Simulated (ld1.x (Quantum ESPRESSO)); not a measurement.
**Eu: generating and testing a TM potential**

Do these settings give a usable potential? It is generated, then checked for transferability, scattering, ghosts and hardness.

The numbers are computed with ld1.x (Quantum ESPRESSO) 7.5 (PBE, scalar-relativistic, spin-unpolarised reference atom).

## (1) The design

Typed settings, in words:

- element: europium (Eu, Z = 63)
- type: norm-conserving Troullier–Martins (Kleinman–Bylander form)
- frozen core: [Kr] 4d10
- valence charge: 17
- reference configuration: 4f7 5s2 5p6 5d0 6s2 6p0
- partial waves: 5p (bound): rc 2.10 bohr; 5d (bound, empty): rc 3.75 bohr; 4f (bound): rc 1.40 bohr; 5s (bound): rc 1.80 bohr
- occupied shells without a wave: 6s
- local potential: the s channel
- core correction: a·sin(br)/r model core inside 1.10 bohr

The nodes and maxima of the atom's own shells, from an earlier all-electron run, set the scale for the radii.

All-electron outer shells of the reference configuration (PBE, scalar-relativistic, ld1.x):

```json
{"shell": "4p", "level (eV)": "-258.32", "outermost node (bohr)": "0.30", "outermost maximum (bohr)": "0.55"}
{"shell": "4d", "level (eV)": "-134.83", "outermost node (bohr)": "0.27", "outermost maximum (bohr)": "0.57"}
{"shell": "5s", "level (eV)": "-44.66", "outermost node (bohr)": "0.67", "outermost maximum (bohr)": "1.23"}
{"shell": "5p", "level (eV)": "-23.77", "outermost node (bohr)": "0.72", "outermost maximum (bohr)": "1.41"}
{"shell": "6s", "level (eV)": "-3.62", "outermost node (bohr)": "1.67", "outermost maximum (bohr)": "3.60"}
{"shell": "4f", "level (eV)": "-2.72", "outermost node (bohr)": "–", "outermost maximum (bohr)": "0.60"}
{"shell": "5d", "level (eV)": "-1.56", "outermost node (bohr)": "0.82", "outermost maximum (bohr)": "2.16"}
{"shell": "6p", "level (eV)": "-1.20", "outermost node (bohr)": "2.02", "outermost maximum (bohr)": "4.93"}
```

## (2) The generation run

Eu.in reads:

```
 &input
   title='Eu', zed=63., rel=1, dft='PBE', iswitch=3,
   config='[Xe] 4f7 5d0 6s2 6p0',
   nld=4, rlderiv=4.05, eminld=-5.0, emaxld=5.0, deld=0.02
 /
 &inputp
   pseudotype=2, tm=.true., lloc=0,
   nlcc=.true., rcore=1.10,
   file_pseudopw='Eu.UPF', file_wfcaegen='ae.wfc', file_wfcncgen='nc.wfc', file_beta='beta', file_chi='chi'
 /
4
5P  2  1   6.00   0.00  2.10  2.10  0.0
5D  3  2   0.00   0.00  3.75  3.75  0.0
4F  4  3   7.00   0.00  1.40  1.40  0.0
5S  1  0   2.00   0.00  1.80  1.80  0.0
 &test
   configts(1)='4f7 5s2 5p6 5d0 6s2 6p0'
 /
```

Command:

```
ld1.x < Eu.in > Eu.out
```

What the program wrote to Eu.out (without the banner and most projector matrices):

```text
     Program LD1 v.7.5
     --------------------------- All-electron run ----------------------------

     Eu
     scalar relativistic calculation

     atomic number is 63.00
     dft =PBE   lsd =0 sic =0 latt =0  beta=0.20 tr2=1.0E-14
     Exchange-correlation= PBE
                           (   1   4   3   4   0   0   0)
     mesh =1261 r(mesh) = 100.16965 a.u. xmin = -7.00 dx = 0.01250
     1 Ry =  13.60569312 eV, c = 137.03599908

     n l     nl                  e(Ry)          e(Ha)          e(eV)
     1 0     1S 1( 2.00)     -3555.2366     -1777.6183    -48371.4578
     2 0     2S 1( 2.00)      -583.8115      -291.9057     -7943.1601
     2 1     2P 1( 6.00)      -520.1192      -260.0596     -7076.5819
     3 0     3S 1( 2.00)      -128.4701       -64.2351     -1747.9252
     3 1     3P 1( 6.00)      -108.6520       -54.3260     -1478.2859
     4 0     4S 1( 2.00)       -25.5039       -12.7520      -346.9986
     4 1     4P 1( 6.00)       -18.9862        -9.4931      -258.3200
     3 2     3D 1(10.00)       -82.1721       -41.0860     -1118.0082
     5 0     5S 1( 2.00)        -3.2828        -1.6414       -44.6643
     5 1     5P 1( 6.00)        -1.7473        -0.8736       -23.7732
     4 2     4D 1(10.00)        -9.9095        -4.9548      -134.8257
     4 3     4F 1( 7.00)        -0.1997        -0.0998        -2.7164
     5 2     5D 1( 0.00)        -0.1144        -0.0572        -1.5568
     6 0     6S 1( 2.00)        -0.2663        -0.1331        -3.6227
     6 1     6P 1( 0.00)        -0.0879        -0.0440        -1.1962

     final scf error:  7.6E-16 reached in  30 iterations

     Etot =  -21688.134433 Ry,  -10844.067217 Ha, -295082.101508 eV

     Ekin =   23237.148930 Ry,   11618.574465 Ha,  316157.517392 eV
     Encl =  -52865.583343 Ry,  -26432.791672 Ha, -719272.903739 eV
     Eh   =    8424.299131 Ry,    4212.149565 Ha,  114618.428746 eV
     Exc  =    -483.999150 Ry,    -241.999575 Ha,   -6585.143907 eV

     normalization and overlap integrals

     s(1S/1S) =  1.000000  <r> =   0.0223  <r2> =    0.0007  r(max) =   0.0142
     s(2S/2S) =  1.000000  <r> =   0.0951  <r2> =    0.0107  r(max) =   0.0806
     s(2P/2P) =  1.000000  <r> =   0.0839  <r2> =    0.0086  r(max) =   0.0652
     s(3S/3S) =  1.000000  <r> =   0.2495  <r2> =    0.0711  r(max) =   0.2275
     s(3P/3P) =  1.000000  <r> =   0.2480  <r2> =    0.0713  r(max) =   0.2247
     s(4S/4S) =  1.000000  <r> =   0.5660  <r2> =    0.3615  r(max) =   0.5256
     s(4P/4P) =  1.000000  <r> =   0.5994  <r2> =    0.4086  r(max) =   0.5526
     s(3D/3D) =  1.000000  <r> =   0.2259  <r2> =    0.0600  r(max) =   0.1839
     s(5S/5S) =  1.000000  <r> =   1.3808  <r2> =    2.1470  r(max) =   1.2298
     s(5P/5P) =  1.000000  <r> =   1.6302  <r2> =    3.0277  r(max) =   1.4111
     s(4D/4D) =  1.000000  <r> =   0.6541  <r2> =    0.4967  r(max) =   0.5737
     s(4F/4F) =  1.000000  <r> =   0.9778  <r2> =    1.3493  r(max) =   0.5956
     s(5D/5D) =  1.000000  <r> =   3.3753  <r2> =   14.4915  r(max) =   2.1584
     s(6S/6S) =  1.000000  <r> =   4.2666  <r2> =   20.7166  r(max) =   3.6034
     s(6P/6P) =  1.000000  <r> =   6.0331  <r2> =   41.9713  r(max) =   4.9252

     ------------------------ End of All-electron run ------------------------

     --------------------- Generating NC pseudopotential ---------------------

      Generating local pot.: lloc=0, matching radius rcloc =   1.8000

      Computing core charge for nlcc:

       r > 1.11 : true rho core
       r < 1.11 : rho core = a sin(br)/r    a=   9.20  b=   2.48

      Integrated core pseudo-charge :   6.97

      Wfc   5P  rcut= 2.079  Using Troullier-Martins method

      Wfc   5D  rcut= 3.788  Using Troullier-Martins method

      Wfc   4F  rcut= 1.394  Using Troullier-Martins method

     ------------------- End of pseudopotential generation -------------------

     [... the all-electron block is printed once more ...]


     Computing logarithmic derivative in   4.05778
     Computing logarithmic derivative in   4.05778
     Computing the partial wave expansion
       no projector for channel:   0
     R is outside the sphere for l=    1 j= 0.00
     R is outside the sphere for l=    2 j= 0.00
     R is outside the sphere for l=    3 j= 0.00

     ---------------------- Testing the pseudopotential ----------------------

     Eu
     scalar relativistic calculation

     atomic number is 63.00   valence charge is 17.00
     dft =PBE   lsd =0 sic =0 latt =0  beta=0.20 tr2=1.0E-14
     mesh =1261 r(mesh) = 100.16965 xmin = -7.00 dx = 0.01250

     n l     nl             e AE (Ry)        e PS (Ry)    De AE-PS (Ry)
     4 3     4F   1( 7.00)       -0.19965       -0.19965       -0.00001
     1 0     5S   1( 2.00)       -3.28277       -3.28277        0.00001
     2 1     5P   1( 6.00)       -1.74730       -1.74730        0.00000
     3 2     5D   1( 0.00)       -0.11443       -0.11443       -0.00000
     2 0     6S   1( 2.00)       -0.26626       -0.28024        0.01398  !
     3 1     6P   1( 0.00)       -0.08792       -0.08879        0.00087

     eps = 4.8E-15  iter = 15

     Etot =  -21688.134433 Ry,  -10844.067217 Ha, -295082.101508 eV
     Etotps =  -197.319323 Ry,     -98.659661 Ha,   -2684.666150 eV

     Ekin =     190.638497 Ry,      95.319248 Ha,    2593.768885 eV
     Encl =    -377.474787 Ry,    -188.737393 Ha,   -5135.806110 eV
     Ehrt =     174.586560 Ry,      87.293280 Ha,    2375.371164 eV
     Ecxc =     -33.716170 Ry,     -16.858085 Ha,    -458.731862 eV
     (Ecc =      -8.117459 Ry,      -4.058730 Ha,    -110.443660 eV)
     Epseu=    -151.353423 Ry,     -75.676712 Ha,   -2059.268227 eV

     ---------------------- End of pseudopotential test ----------------------
```

It took 2.4 s on 1 thread, shared host. (Generation and the later configuration tests together.)

Partial waves on a coarse radial grid (AE all-electron, PS pseudo):

```
r (bohr)    5s AE   5s PS
   0.188   0.3629  0.1161
   0.375  -0.4254  0.2451
   0.562  -0.3582  0.4000
   0.750   0.2758  0.5861
   0.938   0.7656  0.7818
   1.125   0.9801  0.9299
   1.312   0.9955  0.9711
   1.500   0.9014  0.8980
   1.688   0.7630  0.7629
   1.875   0.6192  0.6192
   2.062   0.4883  0.4883
   2.250   0.3767  0.3767
   2.438   0.2863  0.2863
   2.625   0.2156  0.2156
   2.812   0.1609  0.1609
   3.000   0.1193  0.1193
   3.188   0.0879  0.0879
   3.375   0.0647  0.0647
   3.562   0.0475  0.0475
   3.750   0.0347  0.0347
   3.938   0.0253  0.0253
   4.125   0.0185  0.0185
   4.312   0.0134  0.0134
   4.500   0.0097  0.0097
   4.688   0.0070  0.0070
   4.875   0.0051  0.0051
```

(Continued in part 2 of 2.)
